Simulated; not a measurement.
**What each level of theory costs: C8H20O4Si, SMILES CCO[Si](OCC)(OCC)OCC, on Neoverse N1 cores, threads left to the program**

Program: an electronic-structure code. No other job shared the machine, and each run was timed once from launch to exit. Hardware: an Arm Neoverse N1 node (56 of its 64 cores, memory capped at 64 GiB); an Intel Xeon 6975P-C node (Granite Rapids, 96 cores, 192 hardware threads, 360 GiB); a node with eight NVIDIA H100 80GB cards and 96 AMD EPYC 7R13 cores; a node with four NVIDIA GB300 Max-Q cards and 144 Grace (Neoverse V2) cores; a node with four NVIDIA GB200 cards and 144 Grace (Neoverse V2) cores. Times and memory are rounded to two significant figures, and ratios are formed from the unrounded values. A row is a single run, so small differences between rows aren't established. System services beside the runs took up to 5 cores (rounded up). Runs with a thread on every core shared the cores with them. Precision is the program's default, which can work at lower precision in parts of a run. Card memory is the largest of readings taken every 0.4 s, so short peaks can be missed, and it isn't given for runs under about 3 s. It shows what a run took, which needn't be the least that it can run in: the program holds more work at once where threads and free memory allow. The program fits or factors the two-electron integrals of a Gaussian basis by default. It has two schemes, and a run can build a set of factors by either or by both: the log gives each set's size, with a bound on the integrals' error for one scheme and none for the other.

The first rung is HF.

Commands are shown without the flags for output files and display.

```
atoms                                                                   : 33
electrons                                                               : 114
basis                                                                   : def2-tzvp
basis functions                                                         : 529
integral factors (in one run; the count can differ a little by machine) : 3780 (no error bound)
```

Input used:

```yaml
crystal:
  periodic: [false, false, false]
  atoms:
    - { symbol: C, position_ang: [0.2400, -2.0100, 3.3900] }
    - { symbol: C, position_ang: [0.3100, -0.7800, 2.5100] }
    - { symbol: O, position_ang: [-0.0400, -1.1600, 1.1900] }
    # ... 29 more atoms, left out here ...
    - { symbol: H, position_ang: [3.8100, 1.1300, -1.4800] }
basis:
  gaussian: { orbitals: def2-tzvp }
hamiltonian: { xc: hf }
```

Command for every rung:

```bash
taskset -c 8-63 dft run input.yaml --backend cpu --max-ram 64GiB
```

Lines that stand in the other rungs' inputs in place of, or beside, those above:

```yaml
# PBE
hamiltonian: { xc: pbe }
# r2SCAN
hamiltonian: { xc: r2scan }
# PBE0
hamiltonian: { xc: pbe0 }
# wB97M-V
hamiltonian: { xc: { name: wB97M-V } }
# MP2
correlation: { method: mp2 }
# (no hamiltonian line)
# RPA on PBE0
hamiltonian: { xc: pbe0 }
correlation: { method: rpa }
```

```
      level  wall time  against HF  stage clocks  of them the mean-field stage  outside them                                       integral factors  SCF iterations  threads  host memory (GiB)
         HF      3.0 s         1.0         2.9 s                                      0.12 s                                  3780 (no error bound)              11       56                3.0
       PBE0      4.3 s         1.4         4.2 s                                      0.15 s                                  3192 (no error bound)              17       56                3.1
     r2SCAN      5.4 s         1.8         5.2 s                                      0.16 s                                  3176 (no error bound)              20       56                2.0
        MP2      8.2 s         2.7         8.1 s                         6.3 s        0.14 s                           3624 (error up to 1.2e-3 eV)              15       56                3.6
    wB97M-V       11 s         3.7          11 s                                      0.23 s  3176 (no error bound) and 892 (error up to 9.4e-6 eV)              19       56                4.2
RPA on PBE0       14 s         4.7          14 s                         8.2 s        0.18 s                           3624 (error up to 1.2e-3 eV)              22       56                3.9
```

The stage clocks are the program's own, summed: the mean-field stage and the correlated steps. The mean-field stage is one clock over all work up to the reference state: integrals, SCF, tests for a lower state where a run makes them, the wait for a card to open. The correlated steps include the solver's set-up. Outside lie the rest of start-up and exit.

SCF iterations count the mean-field evaluations that the program logged over all starts and steps, those after a first convergence included. Functionals ending in -V hold the non-local VV10 term, a sum over pairs of grid points whose cost follows the grid and not the basis. Correlated methods freeze the cores.

«workers unbound»: the program didn't bind its workers to cores in this run.

The logs of these runs don't tell the arithmetic, which the program chooses by machine, so the machines needn't compute or store alike.

The correlated rungs have a mean-field stage of their own, with their own integral factors and tests, which can cost more than the first rung's, so the added time isn't the cost of correlation alone.

The same inputs on other machines (Xeon 6975P-C cores, threads left to the program: dft run input.yaml --backend cpu; 1 × H100: dft run input.yaml --backend cuda --devices 1; 1 × GB300: dft run input.yaml --backend cuda --devices 1; 1 × GB200: dft run input.yaml --backend cuda --devices 1). Wall time, with the stage clocks in brackets, then large parts of it, card memory and remarks (warnings on the input's settings that the first machine's log also gives are left out). A blank cell is a run that wasn't made, didn't finish or can't be compared:

| level | Xeon 6975P-C cores | 1 × H100 | 1 × GB300 | 1 × GB200 |
| --- | --- | --- | --- | --- |
| HF | 1.7 s (1.6 s; workers unbound) | 2.2 s (1.1 s) | 2.9 s (2.2 s) | 2.0 s (1.3 s) |
| MP2 | 3.7 s (3.6 s; mean-field stage 3.2 s; workers unbound) | 2.8 s (1.7 s; mean-field stage 1.6 s) | 4.4 s (3.7 s; mean-field stage 3.5 s; 6.9 GiB) | 2.7 s (2.1 s; mean-field stage 2.0 s) |
| PBE | 1.3 s (1.2 s; workers unbound) | 2.6 s (1.5 s) | 4.2 s (3.5 s; 4.2 GiB) | 2.9 s (2.3 s) |
| PBE0 | 2.0 s (1.8 s; workers unbound) | 2.7 s (1.6 s) | 4.8 s (4.2 s; 4.2 GiB) | 2.8 s (2.2 s) |
| RPA on PBE0 | 5.9 s (5.8 s; mean-field stage 4.1 s; workers unbound) | 4.5 s (3.3 s; mean-field stage 2.7 s; 8.9 GiB) | 8.2 s (7.6 s; mean-field stage 6.8 s; 10 GiB) | 4.3 s (3.6 s; mean-field stage 3.3 s; 9.2 GiB) |
| r2SCAN | 1.9 s (1.8 s; workers unbound) | 2.9 s (1.8 s) | 7.1 s (6.3 s; 4.3 GiB) | 3.3 s (2.6 s; 7.2 GiB) |
| wB97M-V | 4.2 s (4.0 s; workers unbound) | 3.9 s (2.7 s; 8.7 GiB) | 12 s (11 s; 5.8 GiB) | 4.2 s (3.5 s; 9.1 GiB) |

On some of these machines the first rung is short, so ratios to it would be rough, and on cards its stage clocks hold the wait for the card to open.

Q: How long does PBE take on Neoverse N1 cores, threads left to the program?

A: 3.0 s, at two digits the same as the first rung, in 21 SCF iterations against 11; peak host memory 1.8 GiB. Its integral factors: 3176 (no error bound); in the first rung: 3780 (no error bound).
